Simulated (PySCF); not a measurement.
**B₂H₆O₂Si: core binding energies at several levels of theory**

How much do the core binding energies of B₂H₆O₂Si (`BOBO[SiH3]`) depend on the level of theory, and what does each level cost?

Programs: PySCF 2.14.0, with density-fitted response routines of our own. Each step states its level of theory. These are calculated values for one molecule in the gas phase, unless marked as measured. Atoms count from 0, in the outputs and in this text.

### 1 Starting geometry

11 atoms, charge 0, multiplicity 1; geometry from: GFN2-xTB. The atoms were then displaced at random by about 0.01 Å, so the start is not that level's minimum.

Bonds of the start (Å): B0–O1 1.31, O1–B2 1.33, B2–O3 1.29, O3–Si4 1.63, B0–H5 1.15, B0–H6 1.20, B2–H7 1.18, Si4–H8 1.50, Si4–H9 1.46, Si4–H10 1.46.

### 2 Geometry optimisation at PBE0-D3(BJ)/def2-SVP

What the job is given:

```
{"job": {"xc": "PBE0", "basis": "def2-SVP", "d3": "d3bj", "grid": 1, "shake": 0.01, "kind": "geom"}, "charge": 0, "multiplicity": 1}
B      2.291880     0.343020     0.189150
O      1.303150    -0.286390    -0.401560
B      0.237490    -0.874830    -0.933950
O     -0.955300    -0.587230    -0.523080
Si    -1.958170     0.265470     0.435710
H      2.764250    -0.071350     1.157150
H      2.661720     1.383860    -0.278850
H      0.417260    -1.674680    -1.779400
H     -1.280280     0.716940     1.689710
H     -3.039100    -0.667380     0.753730
H     -2.404790     1.426750    -0.324290
```

The run is started by

```sh
> OMP_NUM_THREADS=1 python probes_run.py task.json out
```

One launch serves the whole session: the jobs run in the order shown.

The program printed:

```text
step   0  E = -492.78509938  max force = 0.036124
step   1  E = -492.79292261  max force = 0.014292
step   2  E = -492.79343148  max force = 0.006271
step   3  E = -492.79359289  max force = 0.005451
step   4  E = -492.79373776  max force = 0.011244
step   5  E = -492.79391795  max force = 0.005070
step   6  E = -492.79407448  max force = 0.001885
step   7  E = -492.79411420  max force = 0.001447
step   8  E = -492.79412155  max force = 0.000422
optimisation converged
```

Run time: 26 s. Hardware: 1 thread of Arm Neoverse V2, shared host; peak memory 0.43 GiB.

The steps of the relaxation:

```csv
step,energy from step 0 (eV),largest force component (eV/Å)
0,0.0000,1.8576
1,-0.2129,0.7349
2,-0.2267,0.3225
3,-0.2311,0.2803
4,-0.2351,0.5782
5,-0.2400,0.2607
6,-0.2442,0.0969
7,-0.2453,0.0744
8,-0.2455,0.0217
```

Close pairs (by a distance rule), those that changed most:

```csv
bond,before (Å),after (Å),change (Å)
B2–O3,1.294,1.353,+0.059
B0–H5,1.154,1.212,+0.058
O3–Si4,1.629,1.676,+0.048
Si4–H10,1.458,1.490,+0.032
B2–H7,1.178,1.206,+0.029
Si4–H9,1.463,1.488,+0.025
O1–B2,1.329,1.350,+0.022
B0–O1,1.313,1.333,+0.021
```

The next job starts from the end point, and lists it.

```csv
at the end point,value
point group (found at 0.08 Å tolerance),C1
"rotational constants (GHz, main isotopes)","8.702, 2.192, 1.817"
dipole moment (D),0.94
```

### 3 X-ray photoelectron lines: SCAN, X2C

What the job is given:

```
{"job": {"kind": "xps"}, "charge": 0, "multiplicity": 1}
B      2.416348     1.100884     0.570371
O      1.399995     0.495918    -0.045323
B      0.394740    -0.140895    -0.683346
O     -0.897551     0.081846    -0.350540
Si    -1.719806     1.049753     0.743565
H      2.913652     0.578107     1.544178
H      2.808857     2.162899     0.139328
H      0.660848    -0.921161    -1.564161
H     -0.810581     1.511790     1.833448
H     -2.825613     0.235603     1.315748
H     -2.273375     2.225848     0.015955
```

With the program's defaults for keys left out, this is: delta-SCF UKS SCAN, pcX-2 on the ionised atom, pcseg-1 elsewhere, spin-free X2C.

The program printed:

```text
ground state, core basis on atom 0 (B), 135 functions
  cycle   1  E = -493.79925259  |g| = 8.25e-01
  cycle   2  E = -493.41415044  |g| = 1.62e+00
  cycle   3  E = -493.92270247  |g| = 1.12e-01
  cycle   4  E = -493.92571697  |g| = 4.20e-02
  cycle   5  E = -493.92619824  |g| = 7.53e-03
  cycle   6  E = -493.92620901  |g| = 3.71e-03
  cycle   7  E = -493.92621186  |g| = 2.35e-03
  cycle   8  E = -493.92621243  |g| = 3.59e-04
  E(ground) = -493.96748998 Eh
hole in B 1s of atom 0
  cycle   1  E = -486.27989315  |g| = 1.15e+00
  cycle   2  E = -484.31755171  |g| = 1.84e+00
  cycle   3  E = -486.48346913  |g| = 5.63e-01
  cycle   4  E = -486.61244953  |g| = 3.79e-01
  cycle   5  E = -486.66272577  |g| = 1.70e-01
  cycle   6  E = -486.67238554  |g| = 7.26e-02
  cycle   7  E = -486.67473411  |g| = 2.46e-02
  cycle   8  E = -486.67497254  |g| = 9.50e-03
  cycle   9  E = -486.67504462  |g| = 3.47e-03
  cycle  10  E = -486.67506370  |g| = 2.20e-03
  cycle  11  E = -486.67507407  |g| = 1.32e-03
  cycle  12  E = -486.67507909  |g| = 4.99e-04
  E(ion) = -486.71580077 Eh   <S^2> = 0.8120   hole on atom = 1.000   binding energy = 197.329 eV
ground state, core basis on atom 1 (O), 135 functions
  cycle   1  E = -493.96231224  |g| = 1.17e-01
  cycle   2  E = -493.95874415  |g| = 1.61e-01
  cycle   3  E = -493.96293270  |g| = 4.50e-02
  cycle   4  E = -493.96325870  |g| = 1.12e-02
  cycle   5  E = -493.96328204  |g| = 5.92e-04
  cycle   6  E = -493.96328110  |g| = 2.29e-04
  E(ground) = -493.99992501 Eh
hole in O 1s of atom 1
  cycle   1  E = -473.32655504  |g| = 2.23e+00
  cycle   2  E = -472.90072801  |g| = 2.18e+00
  cycle   3  E = -474.05405238  |g| = 5.15e-01
  cycle   4  E = -474.04382345  |g| = 5.11e-01
  cycle   5  E = -474.14487708  |g| = 4.94e-02
  cycle   6  E = -474.14577224  |g| = 6.59e-03
  cycle   7  E = -474.14578879  |g| = 2.71e-03
  cycle   8  E = -474.14579157  |g| = 7.07e-04
  cycle   9  E = -474.14579169  |g| = 1.86e-04
  E(ion) = -474.18293847 Eh   <S^2> = 0.7611   hole on atom = 1.000   binding energy = 539.248 eV
ground state, core basis on atom 2 (B), 135 functions
  cycle   1  E = -493.92743443  |g| = 1.27e-01
  cycle   2  E = -493.92043130  |g| = 2.27e-01
  cycle   3  E = -493.92991119  |g| = 1.99e-02
  cycle   4  E = -493.92995891  |g| = 1.39e-02
  cycle   5  E = -493.92999411  |g| = 3.47e-03
  cycle   6  E = -493.92999567  |g| = 4.73e-04
  E(ground) = -493.97132663 Eh
hole in B 1s of atom 2
  cycle   1  E = -486.26133741  |g| = 1.17e+00
  cycle   2  E = -484.63079212  |g| = 1.86e+00
  cycle   3  E = -486.49942251  |g| = 4.90e-01
  cycle   4  E = -486.62209800  |g| = 2.94e-01
  cycle   5  E = -486.64196862  |g| = 2.04e-01
  cycle   6  E = -486.65692316  |g| = 6.42e-02
  cycle   7  E = -486.65846140  |g| = 2.21e-02
  cycle   8  E = -486.65869111  |g| = 5.83e-03
  cycle   9  E = -486.65873000  |g| = 2.87e-03
  cycle  10  E = -486.65874276  |g| = 1.36e-03
  cycle  11  E = -486.65874613  |g| = 3.54e-04
  E(ion) = -486.69981304 Eh   <S^2> = 0.7970   hole on atom = 1.000   binding energy = 197.868 eV
ground state, core basis on atom 3 (O), 135 functions
  cycle   1  E = -493.96442366  |g| = 1.11e-01
  cycle   2  E = -493.96204747  |g| = 1.32e-01
  cycle   3  E = -493.96468079  |g| = 5.18e-02
  cycle   4  E = -493.96513079  |g| = 1.01e-02
  cycle   5  E = -493.96514971  |g| = 1.80e-03
  cycle   6  E = -493.96514952  |g| = 2.56e-04
  E(ground) = -494.00279460 Eh
hole in O 1s of atom 3
  cycle   1  E = -473.34708404  |g| = 2.23e+00
  cycle   2  E = -472.79970632  |g| = 2.23e+00
  cycle   3  E = -474.08089667  |g| = 4.99e-01
  cycle   4  E = -474.09001395  |g| = 4.63e-01
  cycle   5  E = -474.17336473  |g| = 7.31e-02
  cycle   6  E = -474.17522448  |g| = 2.09e-02
  cycle   7  E = -474.17547188  |g| = 4.63e-03
  cycle   8  E = -474.17548396  |g| = 1.17e-03
  cycle   9  E = -474.17548483  |g| = 3.50e-04
  E(ion) = -474.21310572 Eh   <S^2> = 0.7616   hole on atom = 1.000   binding energy = 538.505 eV
ground state, core basis on atom 4 (Si), 146 functions
  cycle   1  E = -494.03001630  |g| = 3.06e-01
  cycle   2  E = -494.02510650  |g| = 1.96e-01
  cycle   3  E = -494.02502966  |g| = 1.91e-01
  cycle   4  E = -494.03193522  |g| = 2.23e-02
  cycle   5  E = -494.03200736  |g| = 8.56e-03
  cycle   6  E = -494.03202183  |g| = 8.28e-04
  cycle   7  E = -494.03202178  |g| = 2.05e-04
  E(ground) = -494.03072672 Eh
hole in Si 1s of atom 4
  cycle   1  E = -425.07125363  |g| = 4.35e+00
  cycle   2  E = -423.78982491  |g| = 2.36e+00
  cycle   3  E = -422.04323842  |g| = 1.97e+00
  cycle   4  E = -425.97639790  |g| = 5.50e-01
  cycle   5  E = -426.03822998  |g| = 4.44e-01
  cycle   6  E = -426.11221603  |g| = 1.01e-01
  cycle   7  E = -426.11751648  |g| = 3.17e-02
  cycle   8  E = -426.11779048  |g| = 1.82e-02
  cycle   9  E = -426.11791297  |g| = 3.26e-03
  cycle  10  E = -426.11791804  |g| = 1.04e-03
  cycle  11  E = -426.11791905  |g| = 3.26e-04
  E(ion) = -426.12480220 Eh   <S^2> = 0.7523   hole on atom = 1.000   binding energy = 1847.814 eV
hole in Si 2p of atom 4
  cycle   1  E = -489.73138870  |g| = 1.23e+00
  cycle   2  E = -488.22727118  |g| = 1.45e+00
  cycle   3  E = -489.76692974  |g| = 6.44e-01
  cycle   4  E = -490.00971842  |g| = 2.37e-01
  cycle   5  E = -490.03306725  |g| = 1.72e-01
  cycle   6  E = -490.04524728  |g| = 2.11e-02
  cycle   7  E = -490.04544398  |g| = 1.12e-02
  cycle   8  E = -490.04548776  |g| = 6.02e-03
  cycle   9  E = -490.04550128  |g| = 1.01e-03
  cycle  10  E = -490.04550250  |g| = 3.81e-04
  E(ion) = -490.05544794 Eh   <S^2> = 0.7514   hole on atom = 1.003   binding energy = 108.173 eV
  2p3/2 = 107.920 eV   2p1/2 = 108.545 eV
```

It took 22 s on 1 thread of Arm Neoverse V2, shared host; peak memory 0.5 GiB.

The holes in one table. −ε is the ground-state orbital energy:

```csv
hole,stands for,environment,ΔSCF (eV; 2p as the shell's mean),−ε (eV),⟨S²⟩
B1s on B0,B0,"boron bonded to O, 2 H",197.33,181.2,0.812
O1s on O1,O1,oxygen bonded to 2 B,539.25,517.5,0.761
B1s on B2,B2,"boron bonded to 2 O, H",197.87,181.8,0.797
O1s on O3,O3,"oxygen bonded to B, Si",538.50,517.0,0.762
Si1s on Si4,Si4,"silicon bonded to O, 3 H",1847.81,1794.3,0.752
Si2p on Si4,Si4,"silicon bonded to O, 3 H",108.13,97.1,0.751
```

With the spin-orbit splitting: Si4 2p3/2 107.92, 2p1/2 108.55 eV. The table gives each 2p level as the mean over the whole 2p shell (two parts 2p3/2, one part 2p1/2), which differs a little from the single hole in the log.

### 4 X-ray photoelectron lines: B3LYP, X2C

The job, as its differences from that of step 3:

```diff
@@ -1,2 +1,2 @@
-{"job": {"kind": "xps"}, "charge": 0, "multiplicity": 1}
+{"job": {"kind": "xps", "xc": "B3LYP"}, "charge": 0, "multiplicity": 1}
 B      2.416348     1.100884     0.570371
```

Method: delta-SCF UKS B3LYP, pcX-2 on the ionised atom, pcseg-1 elsewhere, spin-free X2C.

The program printed:

```text
ground state, core basis on atom 0 (B), 135 functions
  cycle   1  E = -493.93067096  |g| = 8.44e-01
  cycle   2  E = -493.63924910  |g| = 1.49e+00
  cycle   3  E = -494.06064195  |g| = 6.89e-02
  cycle   4  E = -494.06177004  |g| = 2.76e-02
  cycle   5  E = -494.06198378  |g| = 4.88e-03
  cycle   6  E = -494.06198813  |g| = 2.31e-03
  cycle   7  E = -494.06198928  |g| = 7.48e-04
  cycle   8  E = -494.06199055  |g| = 9.18e-05
  E(ground) = -494.06169758 Eh
hole in B 1s of atom 0
  cycle   1  E = -486.39985886  |g| = 1.15e+00
  cycle   2  E = -484.60213958  |g| = 1.74e+00
  cycle   3  E = -486.62450432  |g| = 5.29e-01
  cycle   4  E = -486.75530775  |g| = 3.04e-01
  cycle   5  E = -486.79008621  |g| = 1.38e-01
  cycle   6  E = -486.79695425  |g| = 4.04e-02
  cycle   7  E = -486.79758594  |g| = 1.99e-02
  cycle   8  E = -486.79775231  |g| = 4.92e-03
  cycle   9  E = -486.79778349  |g| = 2.16e-03
  cycle  10  E = -486.79780119  |g| = 1.18e-03
  cycle  11  E = -486.79780565  |g| = 3.44e-04
  E(ion) = -486.79752614 Eh   <S^2> = 0.7750   hole on atom = 1.000   binding energy = 197.668 eV
ground state, core basis on atom 1 (O), 135 functions
  cycle   1  E = -494.09405955  |g| = 6.98e-02
  cycle   2  E = -494.09369791  |g| = 5.70e-02
  cycle   3  E = -494.09403116  |g| = 3.68e-02
  cycle   4  E = -494.09425102  |g| = 3.81e-03
  cycle   5  E = -494.09425435  |g| = 9.90e-04
  cycle   6  E = -494.09425399  |g| = 1.06e-04
  E(ground) = -494.09409123 Eh
hole in O 1s of atom 1
  cycle   1  E = -473.46968139  |g| = 2.24e+00
  cycle   2  E = -473.18869237  |g| = 2.12e+00
  cycle   3  E = -474.23936889  |g| = 3.84e-01
  cycle   4  E = -474.23876383  |g| = 3.59e-01
  cycle   5  E = -474.28724682  |g| = 2.70e-02
  cycle   6  E = -474.28748453  |g| = 3.50e-03
  cycle   7  E = -474.28749194  |g| = 9.39e-04
  cycle   8  E = -474.28749222  |g| = 2.39e-04
  E(ion) = -474.28737699 Eh   <S^2> = 0.7563   hole on atom = 1.000   binding energy = 538.968 eV
ground state, core basis on atom 2 (B), 135 functions
  cycle   1  E = -494.06450566  |g| = 7.40e-02
  cycle   2  E = -494.06293922  |g| = 1.15e-01
  cycle   3  E = -494.06527722  |g| = 1.09e-02
  cycle   4  E = -494.06529164  |g| = 6.89e-03
  cycle   5  E = -494.06529983  |g| = 1.40e-03
  cycle   6  E = -494.06530084  |g| = 1.61e-04
  E(ground) = -494.06521377 Eh
hole in B 1s of atom 2
  cycle   1  E = -486.37968673  |g| = 1.17e+00
  cycle   2  E = -485.09568660  |g| = 1.75e+00
  cycle   3  E = -486.67070472  |g| = 4.12e-01
  cycle   4  E = -486.76245673  |g| = 2.06e-01
  cycle   5  E = -486.77158718  |g| = 1.48e-01
  cycle   6  E = -486.77962640  |g| = 3.16e-02
  cycle   7  E = -486.77997632  |g| = 1.21e-02
  cycle   8  E = -486.78003906  |g| = 2.22e-03
  cycle   9  E = -486.78004561  |g| = 8.38e-04
  cycle  10  E = -486.78004726  |g| = 3.66e-04
  E(ion) = -486.77992003 Eh   <S^2> = 0.7650   hole on atom = 1.000   binding energy = 198.243 eV
ground state, core basis on atom 3 (O), 135 functions
  cycle   1  E = -494.09664377  |g| = 7.16e-02
  cycle   2  E = -494.09621178  |g| = 6.19e-02
  cycle   3  E = -494.09665170  |g| = 3.70e-02
  cycle   4  E = -494.09687967  |g| = 3.69e-03
  cycle   5  E = -494.09688308  |g| = 1.29e-03
  cycle   6  E = -494.09688288  |g| = 1.62e-04
  E(ground) = -494.09689385 Eh
hole in O 1s of atom 3
  cycle   1  E = -473.49395961  |g| = 2.24e+00
  cycle   2  E = -473.13870015  |g| = 2.16e+00
  cycle   3  E = -474.27040899  |g| = 3.73e-01
  cycle   4  E = -474.27928389  |g| = 3.16e-01
  cycle   5  E = -474.31659943  |g| = 3.49e-02
  cycle   6  E = -474.31700499  |g| = 6.71e-03
  cycle   7  E = -474.31703062  |g| = 1.65e-03
  cycle   8  E = -474.31703261  |g| = 3.37e-04
  E(ion) = -474.31700784 Eh   <S^2> = 0.7565   hole on atom = 1.000   binding energy = 538.238 eV
ground state, core basis on atom 4 (Si), 146 functions
  cycle   1  E = -494.13763617  |g| = 1.78e-01
  cycle   2  E = -494.13643567  |g| = 1.13e-01
  cycle   3  E = -494.13716283  |g| = 8.72e-02
  cycle   4  E = -494.13853110  |g| = 1.25e-02
  cycle   5  E = -494.13855344  |g| = 4.17e-03
  cycle   6  E = -494.13855628  |g| = 3.44e-04
  E(ground) = -494.13842211 Eh
hole in Si 1s of atom 4
  cycle   1  E = -425.21632637  |g| = 4.38e+00
  cycle   2  E = -424.03703521  |g| = 2.31e+00
  cycle   3  E = -422.56286123  |g| = 1.83e+00
  cycle   4  E = -426.16812358  |g| = 4.92e-01
  cycle   5  E = -426.23245310  |g| = 3.48e-01
  cycle   6  E = -426.27733340  |g| = 8.31e-02
  cycle   7  E = -426.28041684  |g| = 1.93e-02
  cycle   8  E = -426.28054122  |g| = 8.81e-03
  cycle   9  E = -426.28056885  |g| = 1.61e-03
  cycle  10  E = -426.28057018  |g| = 4.19e-04
  E(ion) = -426.28041483 Eh   <S^2> = 0.7517   hole on atom = 1.000   binding energy = 1846.510 eV
hole in Si 2p of atom 4
  cycle   1  E = -489.84687607  |g| = 1.22e+00
  cycle   2  E = -489.86904013  |g| = 9.59e-01
  cycle   3  E = -490.14359625  |g| = 2.03e-01
  cycle   4  E = -490.15856786  |g| = 1.13e-01
  cycle   5  E = -490.16298720  |g| = 3.13e-02
  cycle   6  E = -490.16340622  |g| = 7.65e-03
  cycle   7  E = -490.16342646  |g| = 2.61e-03
  cycle   8  E = -490.16342975  |g| = 5.58e-04
  cycle   9  E = -490.16342974  |g| = 1.63e-04
  E(ion) = -490.16328450 Eh   <S^2> = 0.7519   hole on atom = 1.002   binding energy = 108.169 eV
  2p3/2 = 107.919 eV   2p1/2 = 108.540 eV
```

It took 27 s on 1 thread of Arm Neoverse V2, shared host; peak memory 0.52 GiB.

Binding energies by hole, beside the orbital energy of the ground state; the difference holds orbital relaxation and, for a density functional, its self-interaction error:

```csv
hole,stands for,environment,ΔSCF (eV; 2p as the shell's mean),−ε (eV),⟨S²⟩
B1s on B0,B0,"boron bonded to O, 2 H",197.67,184.8,0.775
O1s on O1,O1,oxygen bonded to 2 B,538.97,521.8,0.756
B1s on B2,B2,"boron bonded to 2 O, H",198.24,185.4,0.765
O1s on O3,O3,"oxygen bonded to B, Si",538.24,521.2,0.756
Si1s on Si4,Si4,"silicon bonded to O, 3 H",1846.51,1803.8,0.752
Si2p on Si4,Si4,"silicon bonded to O, 3 H",108.13,99.6,0.752
```

With the spin-orbit splitting: Si4 2p3/2 107.92, 2p1/2 108.54 eV. The table gives each 2p level as the mean over the whole 2p shell (two parts 2p3/2, one part 2p1/2), which differs a little from the single hole in the log.

### 5 X-ray photoelectron lines: PBE0, X2C

The job, as its differences from that of step 4:

```diff
@@ -1,2 +1,2 @@
-{"job": {"kind": "xps", "xc": "B3LYP"}, "charge": 0, "multiplicity": 1}
+{"job": {"kind": "xps", "xc": "PBE0"}, "charge": 0, "multiplicity": 1}
 B      2.416348     1.100884     0.570371
```

Level: delta-SCF UKS PBE0, pcX-2 on the ionised atom, pcseg-1 elsewhere, spin-free X2C.

The program printed:

```text
ground state, core basis on atom 0 (B), 135 functions
  cycle   1  E = -493.54658173  |g| = 7.56e-01
  cycle   2  E = -493.37113441  |g| = 1.22e+00
  cycle   3  E = -493.65264555  |g| = 5.14e-02
  cycle   4  E = -493.65324450  |g| = 2.08e-02
  cycle   5  E = -493.65335922  |g| = 5.43e-03
  cycle   6  E = -493.65336470  |g| = 2.35e-03
  cycle   7  E = -493.65336595  |g| = 3.99e-04
  E(ground) = -493.65318833 Eh
hole in B 1s of atom 0
  cycle   1  E = -486.01716801  |g| = 1.15e+00
  cycle   2  E = -484.33654381  |g| = 1.65e+00
  cycle   3  E = -486.23999762  |g| = 5.24e-01
  cycle   4  E = -486.37771890  |g| = 2.69e-01
  cycle   5  E = -486.40696262  |g| = 1.33e-01
  cycle   6  E = -486.41382047  |g| = 3.33e-02
  cycle   7  E = -486.41427500  |g| = 1.98e-02
  cycle   8  E = -486.41446084  |g| = 5.95e-03
  cycle   9  E = -486.41452522  |g| = 3.16e-03
  cycle  10  E = -486.41457212  |g| = 1.61e-03
  cycle  11  E = -486.41458366  |g| = 4.18e-04
  E(ion) = -486.41441960 Eh   <S^2> = 0.7946   hole on atom = 1.000   binding energy = 196.977 eV
ground state, core basis on atom 1 (O), 135 functions
  cycle   1  E = -493.68677935  |g| = 9.17e-02
  cycle   2  E = -493.68654651  |g| = 4.79e-02
  cycle   3  E = -493.68655733  |g| = 4.81e-02
  cycle   4  E = -493.68694154  |g| = 2.78e-03
  cycle   5  E = -493.68694276  |g| = 7.09e-04
  cycle   6  E = -493.68694338  |g| = 7.62e-05
  E(ground) = -493.68689977 Eh
hole in O 1s of atom 1
  cycle   1  E = -473.07686096  |g| = 2.24e+00
  cycle   2  E = -472.91311827  |g| = 2.01e+00
  cycle   3  E = -473.85914682  |g| = 3.46e-01
  cycle   4  E = -473.86482038  |g| = 2.96e-01
  cycle   5  E = -473.89790112  |g| = 2.35e-02
  cycle   6  E = -473.89808023  |g| = 2.76e-03
  cycle   7  E = -473.89808532  |g| = 8.93e-04
  cycle   8  E = -473.89808540  |g| = 2.41e-04
  E(ion) = -473.89805841 Eh   <S^2> = 0.7574   hole on atom = 1.000   binding energy = 538.482 eV
ground state, core basis on atom 2 (B), 135 functions
  cycle   1  E = -493.65596153  |g| = 8.38e-02
  cycle   2  E = -493.65452996  |g| = 1.14e-01
  cycle   3  E = -493.65682801  |g| = 1.37e-02
  cycle   4  E = -493.65685421  |g| = 6.95e-03
  cycle   5  E = -493.65686319  |g| = 1.09e-03
  cycle   6  E = -493.65686445  |g| = 1.24e-04
  E(ground) = -493.65687357 Eh
hole in B 1s of atom 2
  cycle   1  E = -485.99779509  |g| = 1.17e+00
  cycle   2  E = -484.92807733  |g| = 1.64e+00
  cycle   3  E = -486.29943131  |g| = 3.91e-01
  cycle   4  E = -486.38493122  |g| = 1.72e-01
  cycle   5  E = -486.39100729  |g| = 1.28e-01
  cycle   6  E = -486.39714722  |g| = 2.23e-02
  cycle   7  E = -486.39734077  |g| = 9.38e-03
  cycle   8  E = -486.39738475  |g| = 2.63e-03
  cycle   9  E = -486.39739763  |g| = 1.08e-03
  cycle  10  E = -486.39740090  |g| = 4.16e-04
  E(ion) = -486.39737733 Eh   <S^2> = 0.7740   hole on atom = 1.000   binding energy = 197.541 eV
ground state, core basis on atom 3 (O), 135 functions
  cycle   1  E = -493.68909453  |g| = 9.32e-02
  cycle   2  E = -493.68881348  |g| = 5.27e-02
  cycle   3  E = -493.68888576  |g| = 4.97e-02
  cycle   4  E = -493.68930426  |g| = 2.83e-03
  cycle   5  E = -493.68930641  |g| = 1.04e-03
  cycle   6  E = -493.68930626  |g| = 1.16e-04
  E(ground) = -493.68941398 Eh
hole in O 1s of atom 3
  cycle   1  E = -473.10043285  |g| = 2.24e+00
  cycle   2  E = -472.87313842  |g| = 2.05e+00
  cycle   3  E = -473.88915485  |g| = 3.39e-01
  cycle   4  E = -473.90196323  |g| = 2.58e-01
  cycle   5  E = -473.92685447  |g| = 2.96e-02
  cycle   6  E = -473.92714711  |g| = 4.92e-03
  cycle   7  E = -473.92716131  |g| = 1.49e-03
  cycle   8  E = -473.92716228  |g| = 3.52e-04
  E(ion) = -473.92723703 Eh   <S^2> = 0.7576   hole on atom = 1.000   binding energy = 537.756 eV
ground state, core basis on atom 4 (Si), 146 functions
  cycle   1  E = -493.72875648  |g| = 2.20e-01
  cycle   2  E = -493.72752197  |g| = 1.13e-01
  cycle   3  E = -493.72775472  |g| = 1.04e-01
  cycle   4  E = -493.72971915  |g| = 1.00e-02
  cycle   5  E = -493.72973357  |g| = 3.24e-03
  cycle   6  E = -493.72973562  |g| = 2.36e-04
  E(ground) = -493.72969203 Eh
hole in Si 1s of atom 4
  cycle   1  E = -424.83959604  |g| = 4.38e+00
  cycle   2  E = -425.28729799  |g| = 1.87e+00
  cycle   3  E = -425.77735480  |g| = 5.18e-01
  cycle   4  E = -425.87939957  |g| = 2.45e-01
  cycle   5  E = -425.90103350  |g| = 8.66e-02
  cycle   6  E = -425.90413054  |g| = 1.23e-02
  cycle   7  E = -425.90416902  |g| = 7.57e-03
  cycle   8  E = -425.90418960  |g| = 1.33e-03
  cycle   9  E = -425.90419038  |g| = 2.76e-04
  E(ion) = -425.90414078 Eh   <S^2> = 0.7518   hole on atom = 1.000   binding energy = 1845.627 eV
hole in Si 2p of atom 4
  cycle   1  E = -489.45183828  |g| = 1.22e+00
  cycle   2  E = -489.53327809  |g| = 8.71e-01
  cycle   3  E = -489.75319493  |g| = 1.77e-01
  cycle   4  E = -489.76431065  |g| = 9.54e-02
  cycle   5  E = -489.76753989  |g| = 2.56e-02
  cycle   6  E = -489.76781717  |g| = 6.23e-03
  cycle   7  E = -489.76783167  |g| = 2.04e-03
  cycle   8  E = -489.76783284  |g| = 5.16e-04
  cycle   9  E = -489.76783359  |g| = 1.63e-04
  E(ion) = -489.76778823 Eh   <S^2> = 0.7523   hole on atom = 1.002   binding energy = 107.809 eV
  2p3/2 = 107.559 eV   2p1/2 = 108.177 eV
```

Wall time 25 s (1 thread of Arm Neoverse V2, shared host); peak memory 0.52 GiB.

Binding energies by hole, beside the orbital energy of the ground state; the difference holds orbital relaxation and, for a density functional, its self-interaction error:

```csv
hole,stands for,environment,ΔSCF (eV; 2p as the shell's mean),−ε (eV),⟨S²⟩
B1s on B0,B0,"boron bonded to O, 2 H",196.98,185.7,0.795
O1s on O1,O1,oxygen bonded to 2 B,538.48,524.0,0.757
B1s on B2,B2,"boron bonded to 2 O, H",197.54,186.3,0.774
O1s on O3,O3,"oxygen bonded to B, Si",537.76,523.4,0.758
Si1s on Si4,Si4,"silicon bonded to O, 3 H",1845.63,1807.6,0.752
Si2p on Si4,Si4,"silicon bonded to O, 3 H",107.77,100.4,0.752
```

With the spin-orbit splitting: Si4 2p3/2 107.56, 2p1/2 108.18 eV. The table gives each 2p level as the mean over the whole 2p shell (two parts 2p3/2, one part 2p1/2), which differs a little from the single hole in the log.

[end of part 1 of 3]
